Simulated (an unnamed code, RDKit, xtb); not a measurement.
**C2H9NOSi3: ranking a sample of isomers**

A sample of isomers of C2H9NOSi3 is drawn. Aim: find which of them has the lowest free energy at 298.15 K, then its properties. The sample is small against all isomers, and the most stable one of this formula need not be in it.

Plan: many cheap relaxations first (GFN2-xTB), then density-functional screening, relaxation at r2SCAN-D4/def2-SVP, vibrations (at GFN2-xTB) and a final energy. The numbers are computed, not measured.

## 1. Possible bonding patterns

Isomers were taken from a list of plausible structures; this is a sample, not all of them. That gives 5 candidates.

```csv
label,SMILES,spin
c014,CO[SiH2][SiH2][SiH2]C#N,singlet
c440,CO[Si@@H]([SiH3])[SiH2]C#N,singlet
c660,CO[Si]([SiH3])([SiH3])C#N,singlet
c836,CO[SiH2][Si@@H]([SiH3])C#N,singlet
c899,CO[Si@@H](C#N)[SiH2][SiH3],singlet
```

Candidates are built by distance geometry, with a force field where one applies, in up to four conformers (letters a to d).

## 2. Search with GFN2-xTB

All 17 starts are relaxed the same way. One of them, c660a (taken from a list of positional isomers, embedded by distance geometry and MMFF94), in full:

Contents of start.xyz:

```xyz
16
c660a
C     -2.431156     1.198130     0.042105
C     -0.201993    -0.848709     1.492797
N     -0.272721    -1.287295     2.538280
O     -1.521415     0.551192    -0.851046
Si    -0.079051    -0.059596    -0.242452
Si     1.557997     1.538995    -0.110492
Si     0.824231    -1.661039    -1.611463
H     -1.987909     1.991818     0.552134
H     -3.259840     1.506724    -0.567112
H     -2.826637     0.422193     0.730557
H      2.857902     0.989874     0.417039
H      1.806525     2.151595    -1.476588
H      1.126293     2.660761     0.804052
H      2.111612    -2.113534    -1.059418
H      1.104323    -1.107092    -2.960776
H     -0.083504    -2.859964    -1.743973
```

Command:

```console
$ xtb start.xyz --gfn 2 --opt
```

Output, shortened:

```text
* xtb version 6.7.1
[...]
          :  # basis functions                  55          :
[...]
          :  # electrons                        40          :
[...]
          :  Hamiltonian                  GFN2-xTB          :
[...]
          :  net charge                          0          :
          :  unpaired electrons                  0          :
[...]
   *** convergence criteria satisfied after 15 iterations ***
[...]
   *** GEOMETRY OPTIMIZATION CONVERGED AFTER 32 ITERATIONS ***
[...]
   *** convergence criteria satisfied after 3 iterations ***
[...]
         ::                     SUMMARY                     ::
         :::::::::::::::::::::::::::::::::::::::::::::::::::::
         :: total energy             -21.017553382478 Eh    ::
         :: gradient norm              0.000406722369 Eh/a0 ::
         :: HOMO-LUMO gap              3.298341165093 eV    ::
         ::.................................................::
         :: SCC energy               -21.268056036573 Eh    ::
         :: -> isotropic ES            0.053142162621 Eh    ::
         :: -> anisotropic ES          0.001441932890 Eh    ::
         :: -> anisotropic XC          0.019239996751 Eh    ::
         :: -> dispersion             -0.013052475555 Eh    ::
         :: repulsion energy           0.250502654095 Eh    ::
         :: add. restraining           0.000000000000 Eh    ::
         :: total charge               0.000000000000 e     ::
         :::::::::::::::::::::::::::::::::::::::::::::::::::::
[...]
        20        2.0000           -0.3643308              -9.9139 (HOMO)
        21                         -0.2431190              -6.6156 (LUMO)
[...]
     #   Z          covCN         q      C6AA      α(0)
     1   6 C        3.675     0.051    19.935     6.398
     2   6 C        1.787    -0.020    31.754     9.108
     3   7 N        0.911    -0.221    25.824     7.350
     4   8 O        1.621    -0.404    20.944     6.177
     5  14 Si       3.575     0.388   101.356    19.361
     6  14 Si       3.687     0.378   100.311    19.186
     7  14 Si       3.696     0.385   100.064    19.160
     8   1 H        0.924     0.024     2.679     2.560
     9   1 H        0.925     0.049     2.331     2.388
    10   1 H        0.924     0.030     2.581     2.512
    11   1 H        0.918    -0.119     6.265     3.915
    12   1 H        0.917    -0.117     6.214     3.899
    13   1 H        0.917    -0.096     5.437     3.647
    14   1 H        0.918    -0.137     7.055     4.154
[...]
     #   Z sym  total        # sym  WBO       # sym  WBO       # sym  WBO
 ---------------------------------------------------------------------------
     1   6 C    3.950 --     4 O    0.997    10 H    0.985     8 H    0.984
                             9 H    0.980
     2   6 C    3.866 --     3 N    2.904     5 Si   0.858
     3   7 N    3.024 --     2 C    2.904
     4   8 O    2.231 --     5 Si   1.134     1 C    0.997
     5  14 Si   3.855 --     4 O    1.134     2 C    0.858     6 Si   0.812
                             7 Si   0.795
     6  14 Si   3.642 --    11 H    0.901    13 H    0.895    12 H    0.895
                             5 Si   0.812
     7  14 Si   3.628 --    14 H    0.902    15 H    0.898    16 H    0.897
                             5 Si   0.795
     8   1 H    0.999 --     1 C    0.984
     9   1 H    0.998 --     1 C    0.980
[...]
molecular dipole:
                 x           y           z       tot (Debye)
 q only:        0.185       0.585      -0.754
   full:       -0.160       0.870      -1.026       3.443
molecular quadrupole (traceless):
[...]
          | TOTAL ENERGY              -21.017553382478 Eh   |
          | GRADIENT NORM               0.000406722369 Eh/α |
          | HOMO-LUMO GAP               3.298341165093 eV   |
           -------------------------------------------------
[...]
```

## 3. What the search left

17 of the 17 relaxations converged. 17 distinct structures remain:

```csv
label,start,SMILES after,spin,energy (kcal/mol)
c836a,drawn,CO[SiH2][Si@@H]([SiH3])C#N,singlet,0.0
c836c,drawn,CO[SiH2][Si@@H]([SiH3])C#N,singlet,0.1
c014c,drawn,CO[SiH2][SiH2][SiH2]C#N,singlet,0.5
c014a,drawn,CO[SiH2][SiH2][SiH2]C#N,singlet,1.3
c836d,drawn,CO[SiH2][Si@@H]([SiH3])C#N,singlet,1.7
c440a,drawn,CO[Si@@H]([SiH3])[SiH2]C#N,singlet,1.8
c440b,drawn,CO[Si@@H]([SiH3])[SiH2]C#N,singlet,2.5
c440c,drawn,CO[Si@@H]([SiH3])[SiH2]C#N,singlet,2.8
c836b,drawn,CO[SiH2][Si@@H]([SiH3])C#N,singlet,2.8
c899c,drawn,CO[Si@@H](C#N)[SiH2][SiH3],singlet,3.1
c440d,drawn,CO[Si@@H]([SiH3])[SiH2]C#N,singlet,3.1
c899a,drawn,CO[Si@@H](C#N)[SiH2][SiH3],singlet,3.1
c014b,drawn,CO[SiH2][SiH2][SiH2]C#N,singlet,3.2
c660a,drawn,CO[Si]([SiH3])([SiH3])C#N,singlet,3.3
c014d,drawn,CO[SiH2][SiH2][SiH2]C#N,singlet,3.7
c660b,drawn,CO[Si]([SiH3])([SiH3])C#N,singlet,4.6
c899b,drawn,CO[Si@@H](C#N)[SiH2][SiH3],singlet,5.7
```

## 4. Screening with a density functional

A choice of the minima (the low ones first, few conformers of a pattern, up to a cap) and the lowest that fell apart get a single point at r2SCAN-D4/def2-SVP on the tight-binding geometry, and one at HF/STO-3G for comparison. Some singlets are also tried as triplets at the same geometry (label ending in t). Within 40 kcal/mol but not screened, among others: c836d, c440c, c836b, c440d, c014b, c014d, c899b. The first, c836a:

Contents of input.yaml:

```yaml
basis:
  gaussian:
    orbitals: def2-SVP
crystal:
  periodic: [false, false, false]
  atoms:
    - {symbol: C, position_ang: [1.429351, 1.899359, -2.328568]}
    - {symbol: C, position_ang: [-1.551218, -1.520121, 1.378118]}
    - {symbol: "N", position_ang: [-2.232926, -1.641775, 2.292934]}
    - {symbol: O, position_ang: [0.850081, 0.846003, -1.625609]}
    - {symbol: Si, position_ang: [-0.219313, 0.939218, -0.400968]}
    - {symbol: Si, position_ang: [-0.418370, -1.335126, -0.096918]}
    - {symbol: Si, position_ang: [1.475661, -2.620264, 0.337760]}
    - {symbol: H, position_ang: [2.027643, 2.524372, -1.661973]}
    - {symbol: H, position_ang: [0.662888, 2.522519, -2.794467]}
    - {symbol: H, position_ang: [2.072476, 1.481039, -3.103361]}
    - {symbol: H, position_ang: [-1.397538, 1.717725, -0.813454]}
    - {symbol: H, position_ang: [0.355114, 1.701550, 0.719893]}
    - {symbol: H, position_ang: [-1.267121, -1.973821, -1.128401]}
    - {symbol: H, position_ang: [2.362232, -2.649690, -0.830171]}
    - {symbol: H, position_ang: [1.169675, -4.011993, 0.677410]}
    - {symbol: H, position_ang: [2.251609, -2.064639, 1.451512]}
hamiltonian:
  xc: r2scan
  dispersion: d4
scf:
  lower_state_search: "off"
output: {orbitals: {seedname: orbitals}}
```

Command:

```console
$ dft run input.yaml --threads 2 --pin off --max-ram 5220MiB --events-out events.jsonl --progress --plain --runs-dir runs
```

Output, shortened:

```text
Warning: RAYON_NUM_THREADS=2 ignored (pool sized by the plan → 2); use --threads N
Functional definition: r2SCAN
  name "r2SCAN"
[...]
1741 factors; their error is unknown
[...]
mean field -29373.20026925 eV, -1079.4452000249 hartree, gradient 1.6e-6 eV, S^2 0.000000; 0 other end points of the search recorded, 0 dependent functions left out
reference -29373.20028273 eV, -1079.4452005201 hartree; 39, 39 occupied and 116, 116 virtual orbitals, 1741 factors
Total energy: -29373.31162543 eV, -1079.4492922888 hartree
Checks for a lower state left out: stability, starts, cluster_reference, orbital_swaps, neighbouring_geometries, increment
```

Wall time 3.6 s (2 threads of Intel Xeon Platinum 8259CL at 2.50GHz (Skylake/Cascade Lake), shared host); peak memory 0.22 GiB.

Relative energies in kcal/mol, each column from its lowest structure that stays in one piece:

```csv
label,SMILES,spin,GFN2-xTB,HF/STO-3G,r2SCAN-D4/def2-SVP
c899a,CO[Si@@H](C#N)[SiH2][SiH3],singlet,3.1,0.3,0.0
c899c,CO[Si@@H](C#N)[SiH2][SiH3],singlet,3.1,0.0,0.3
c660a,CO[Si]([SiH3])([SiH3])C#N,singlet,3.3,0.7,1.5
c014a,CO[SiH2][SiH2][SiH2]C#N,singlet,1.3,1.8,2.9
c014c,CO[SiH2][SiH2][SiH2]C#N,singlet,0.5,5.3,3.1
c836a,CO[SiH2][Si@@H]([SiH3])C#N,singlet,0.0,1.7,3.1
c660b,CO[Si]([SiH3])([SiH3])C#N,singlet,4.6,1.6,3.2
c836c,CO[SiH2][Si@@H]([SiH3])C#N,singlet,0.1,1.2,3.6
c440a,CO[Si@@H]([SiH3])[SiH2]C#N,singlet,1.8,3.3,5.0
c440b,CO[Si@@H]([SiH3])[SiH2]C#N,singlet,2.5,3.0,5.1
c660at,CO[Si]([SiH3])([SiH3])C#N,triplet,–,–,107.8
c899at,CO[Si@@H](C#N)[SiH2][SiH3],triplet,–,–,120.2
```

## 5. Third filter: density-functional geometries

5 candidates are relaxed at r2SCAN-D4/def2-SVP (chosen among the lowest in one piece, one conformer a pattern). The first, c899a:

Contents of input.yaml:

```yaml
crystal:
  periodic: [false, false, false]
  atoms:
    - {symbol: C, position_ang: [-0.791242, -0.047514, -2.728228]}
    - {symbol: C, position_ang: [1.074039, -1.325911, -0.134561]}
    - {symbol: N, position_ang: [2.168852, -1.665471, -0.171755]}
    - {symbol: O, position_ang: [-0.931578, 0.267733, -1.375742]}
    - {symbol: Si, position_ang: [-0.687643, -0.670024, -0.069535]}
    - {symbol: Si, position_ang: [-0.940416, 0.911903, 1.583400]}
    - {symbol: Si, position_ang: [0.532424, 2.705891, 1.504291]}
    - {symbol: H, position_ang: [-0.973328, 0.858294, -3.306890]}
    - {symbol: H, position_ang: [-1.511170, -0.814431, -3.022036]}
    - {symbol: H, position_ang: [0.216568, -0.414293, -2.935350]}
    - {symbol: H, position_ang: [-1.436224, -1.935651, -0.181337]}
    - {symbol: H, position_ang: [-2.345617, 1.357325, 1.603738]}
    - {symbol: H, position_ang: [-0.811795, 0.166430, 2.849360]}
    - {symbol: H, position_ang: [0.315521, 3.544286, 0.320374]}
    - {symbol: H, position_ang: [1.923869, 2.247124, 1.457752]}
    - {symbol: H, position_ang: [0.413790, 3.592014, 2.667468]}
basis:
  gaussian: {orbitals: def2-SVP}
relax: {f_tol: 0.006}
hamiltonian: {xc: {name: r2SCAN}, dispersion: d4}
scf: {lower_state_search: "off"}
```

Command:

```console
$ dft run input.yaml --threads 2 --pin off --max-ram 5220MiB --events-out events.jsonl --progress --plain --runs-dir runs
```

Output, shortened:

```text
Warning: RAYON_NUM_THREADS=2 ignored (pool sized by the plan → 2); use --threads N
[...]
[... 2 set-up lines as earlier in the session ...]
[...]
1741 factors; their error is unknown
[...]
mean field -29373.33042351 eV, -1079.4499831057 hartree, gradient 2.8e-6 eV, S^2 0.000000; 0 other end points of the search recorded, 0 dependent functions left out
[...]
reference -29373.33043671 eV, -1079.4499835907 hartree; 39, 39 occupied and 116, 116 virtual orbitals, 1741 factors
relax step   1: F+E_penalty+E_count = -29373.44583155 eV  Δ(F+E_penalty+E_count) = +0.000e0 eV  max|allowed force component| = 2.326e0 eV/Å  Δτ_max = 0.0000 Å  (18 SCF iters, accepted)
[...]
relax step   8: F+E_penalty+E_count = -29373.70479502 eV  Δ(F+E_penalty+E_count) = -6.244e-4 eV  max|allowed force component| = 2.122e-2 eV/Å  Δτ_max = 0.0190 Å  (22 SCF iters, accepted)
[...]
Atom 7 at    -0.515400     1.009242    -3.302514 Å, force     0.000350    -0.000737    -0.000928 eV/Å
Atom 8 at    -1.287375    -0.582640    -3.030651 Å, force     0.000413     0.002190     0.000753 eV/Å
Atom 9 at     0.485287    -0.394770    -2.819151 Å, force    -0.000953     0.001468     0.000298 eV/Å
Atom 10 at    -1.827958    -1.611821    -0.254987 Å, force    -0.000546    -0.000755    -0.000377 eV/Å
Atom 11 at    -2.304425     1.098349     2.161918 Å, force    -0.000577    -0.000197    -0.000219 eV/Å
Atom 12 at    -0.261337     0.066102     3.002817 Å, force     0.000564    -0.000441     0.001052 eV/Å
Atom 13 at    -0.436727     3.430167     0.170500 Å, force    -0.000064     0.000400     0.000267 eV/Å
Atom 14 at     1.657664     2.297644     0.706562 Å, force    -0.000679     0.000209     0.000127 eV/Å
Atom 15 at     0.509100     3.606739     2.407817 Å, force     0.000041     0.000055    -0.000349 eV/Å
Dipole moment:    -0.541023     0.294912    -0.193467 e Å
Checks for a lower state left out: stability, starts, cluster_reference, orbital_swaps, neighbouring_geometries, increment
```

It took 2.3 min on 2 threads of Intel Xeon Platinum 8259CL at 2.50GHz (Skylake/Cascade Lake), shared host; peak memory 0.24 GiB.

Energy change by step (eV): 0.0000, -0.2200, -0.2409, -0.2473, -0.2539, -0.2577, -0.2583, -0.2590, -0.2596, -0.2607, -0.2621, -0.2630, -0.2639, -0.2648, -0.2664, -0.2672, -0.2682, -0.2685, -0.2689, -0.2691, -0.2693, -0.2694, -0.2695, -0.2696, -0.2696, -0.2697, -0.2697, -0.2697, -0.2697, -0.2697.

After the run. Bond lengths: C2–N3 1.166 Å, C1–O4 1.418 Å, C2–Si5 1.871 Å, O4–Si5 1.662 Å, Si5–Si6 2.339 Å, Si6–Si7 2.347 Å, C1–H8 1.100 Å, C1–H9 1.105 Å, C1–H10 1.105 Å, Si5–H11 1.494 Å, Si6–H12 1.496 Å, Si6–H13 1.495 Å, Si7–H14 1.492 Å, Si7–H15 1.493 Å, Si7–H16 1.495 Å. Some angles: N3–C2–Si5 177.8°, C1–O4–Si5 124.4°, C2–Si5–O4 108.0°, C2–Si5–Si6 108.5°, O4–Si5–Si6 104.7°, Si5–Si6–Si7 103.9°, O4–C1–H8 108.1°, O4–C1–H9 111.5°, O4–C1–H10 111.3°, C2–Si5–H11 105.1°.

## 6. After refinement

```csv
label,spin,r2SCAN-D4/def2-SVP (kcal/mol),"r2SCAN-D4/def2-SVP, relaxed (kcal/mol)",time
c899a,singlet,0.0,0.0,2.3 min
c014a,singlet,2.9,1.1,2.2 min
c660a,singlet,1.5,2.1,87 s
c836a,singlet,3.1,2.5,2.3 min
c440a,singlet,5.0,4.9,93 s
```

c899a: Bond lengths: C2–N3 1.166 Å, C1–O4 1.418 Å, C2–Si5 1.871 Å, O4–Si5 1.662 Å, Si5–Si6 2.339 Å, Si6–Si7 2.347 Å, C1–H8 1.100 Å, C1–H9 1.105 Å, C1–H10 1.105 Å, Si5–H11 1.494 Å, Si6–H12 1.496 Å, Si6–H13 1.495 Å, Si7–H14 1.492 Å, Si7–H15 1.493 Å, Si7–H16 1.495 Å. Some angles: N3–C2–Si5 177.8°, C1–O4–Si5 124.4°, C2–Si5–O4 108.0°, C2–Si5–Si6 108.5°, O4–Si5–Si6 104.7°, Si5–Si6–Si7 103.9°, O4–C1–H8 108.1°, O4–C1–H9 111.5°, O4–C1–H10 111.3°, C2–Si5–H11 105.1°.

c014a: Bond lengths: C2–N3 1.166 Å, C1–O4 1.417 Å, O4–Si5 1.675 Å, Si5–Si6 2.346 Å, C2–Si7 1.864 Å, Si6–Si7 2.351 Å, C1–H8 1.100 Å, C1–H9 1.105 Å, C1–H10 1.104 Å, Si5–H11 1.498 Å, Si5–H12 1.496 Å, Si6–H13 1.496 Å, Si6–H14 1.495 Å, Si7–H15 1.492 Å, Si7–H16 1.489 Å. Some angles: N3–C2–Si7 176.5°, C1–O4–Si5 124.4°, O4–Si5–Si6 100.4°, Si5–Si6–Si7 99.3°, C2–Si7–Si6 105.7°, O4–C1–H8 108.2°, O4–C1–H9 111.7°, O4–C1–H10 111.0°, O4–Si5–H11 111.0°, O4–Si5–H12 111.6°.

c660a: Bond lengths: C2–N3 1.167 Å, C1–O4 1.417 Å, C2–Si5 1.872 Å, O4–Si5 1.665 Å, Si5–Si6 2.357 Å, Si5–Si7 2.342 Å, C1–H8 1.106 Å, C1–H9 1.100 Å, C1–H10 1.105 Å, Si6–H11 1.494 Å, Si6–H12 1.495 Å, Si6–H13 1.494 Å, Si7–H14 1.493 Å, Si7–H15 1.493 Å, Si7–H16 1.492 Å. Some angles: N3–C2–Si5 179.2°, C1–O4–Si5 123.6°, C2–Si5–O4 108.4°, C2–Si5–Si6 104.7°, C2–Si5–Si7 107.6°, O4–Si5–Si6 113.5°, O4–Si5–Si7 107.8°, Si6–Si5–Si7 114.4°, O4–C1–H8 111.6°, O4–C1–H9 108.1°.

c836a: Bond lengths: C2–N3 1.166 Å, C1–O4 1.414 Å, O4–Si5 1.673 Å, C2–Si6 1.858 Å, Si5–Si6 2.347 Å, Si6–Si7 2.349 Å, C1–H8 1.106 Å, C1–H9 1.106 Å, C1–H10 1.100 Å, Si5–H11 1.497 Å, Si5–H12 1.498 Å, Si6–H13 1.493 Å, Si7–H14 1.492 Å, Si7–H15 1.493 Å, Si7–H16 1.492 Å. Some angles: N3–C2–Si6 177.8°, C1–O4–Si5 124.0°, O4–Si5–Si6 100.7°, C2–Si6–Si5 108.5°, C2–Si6–Si7 108.9°, Si5–Si6–Si7 105.7°, O4–C1–H8 111.6°, O4–C1–H9 111.7°, O4–C1–H10 108.4°, O4–Si5–H11 111.3°.

## 7. Are they minima? Harmonic frequencies

The lowest few go on as finalists. In this search the thermal terms come from GFN2-xTB at its own nearest minimum. The first, c899a:

Contents of start.xyz:

```xyz
16
c899a
C     -0.492149     0.101283    -2.682721
C      0.840497    -1.537049    -0.007915
N      1.864423    -2.094078     0.022599
O     -0.691304     0.484133    -1.331639
Si    -0.766646    -0.579560    -0.056333
Si    -0.877812     0.780024     1.843100
Si     0.320211     2.703939     1.231548
H     -0.515400     1.009242    -3.302514
H     -1.287375    -0.582640    -3.030651
H      0.485287    -0.394770    -2.819151
H     -1.827958    -1.611821    -0.254987
H     -2.304425     1.098349     2.161918
H     -0.261337     0.066102     3.002817
H     -0.436727     3.430167     0.170500
H      1.657664     2.297644     0.706562
H      0.509100     3.606739     2.407817
```

Command:

```console
$ xtb start.xyz --gfn 2 --ohess tight
```

Output, shortened:

```text
* xtb version 6.7.1
[...]
          :  # basis functions                  55          :
[...]
          :  # electrons                        40          :
[...]
          :  Hamiltonian                  GFN2-xTB          :
[...]
          :  net charge                          0          :
          :  unpaired electrons                  0          :
[...]
   *** convergence criteria satisfied after 15 iterations ***
[...]
   *** GEOMETRY OPTIMIZATION CONVERGED AFTER 20 ITERATIONS ***
[...]
   *** convergence criteria satisfied after 3 iterations ***
[...]
         ::                     SUMMARY                     ::
         :::::::::::::::::::::::::::::::::::::::::::::::::::::
         :: total energy             -21.018249737864 Eh    ::
         :: gradient norm              0.000224345469 Eh/a0 ::
         :: HOMO-LUMO gap              3.397961076870 eV    ::
         ::.................................................::
         :: SCC energy               -21.270991260545 Eh    ::
         :: -> isotropic ES            0.052245054819 Eh    ::
         :: -> anisotropic ES          0.000570821221 Eh    ::
         :: -> anisotropic XC          0.017906481418 Eh    ::
         :: -> dispersion             -0.012679825144 Eh    ::
         :: repulsion energy           0.252741522681 Eh    ::
         :: add. restraining           0.000000000000 Eh    ::
         :: total charge               0.000000000000 e     ::
         :::::::::::::::::::::::::::::::::::::::::::::::::::::
[...]
        20        2.0000           -0.3674052              -9.9976 (HOMO)
        21                         -0.2425324              -6.5996 (LUMO)
[...]
molecular dipole:
                 x           y           z       tot (Debye)
 q only:       -0.802       0.579       0.050
   full:       -1.136       0.755      -0.360       3.587
molecular quadrupole (traceless):
[...]
          | TOTAL ENERGY              -21.018249737878 Eh   |
          | TOTAL ENTHALPY            -20.906301292485 Eh   |
          | TOTAL FREE ENERGY         -20.959874350962 Eh   |
          | GRADIENT NORM               0.000224421131 Eh/α |
[...]
```

## 8. Thermal terms of the finalists

As xtb prints them, at 298.15 K, with its own treatment of low modes:

```csv
label,SMILES,spin,lowest mode (cm⁻¹),zero-point (kcal/mol),G − E (kcal/mol)
c899a,CO[Si@@H](C#N)[SiH2][SiH3],singlet,12,61.5,36.6
c014a,CO[SiH2][SiH2][SiH2]C#N,singlet,15,61.7,37.3
c660a,CO[Si]([SiH3])([SiH3])C#N,singlet,37,61.2,36.0
c836a,CO[SiH2][Si@@H]([SiH3])C#N,singlet,16,61.5,36.7
c440a,CO[Si@@H]([SiH3])[SiH2]C#N,singlet,20,61.4,36.7
```

(Part 1 of 2 ends here.)
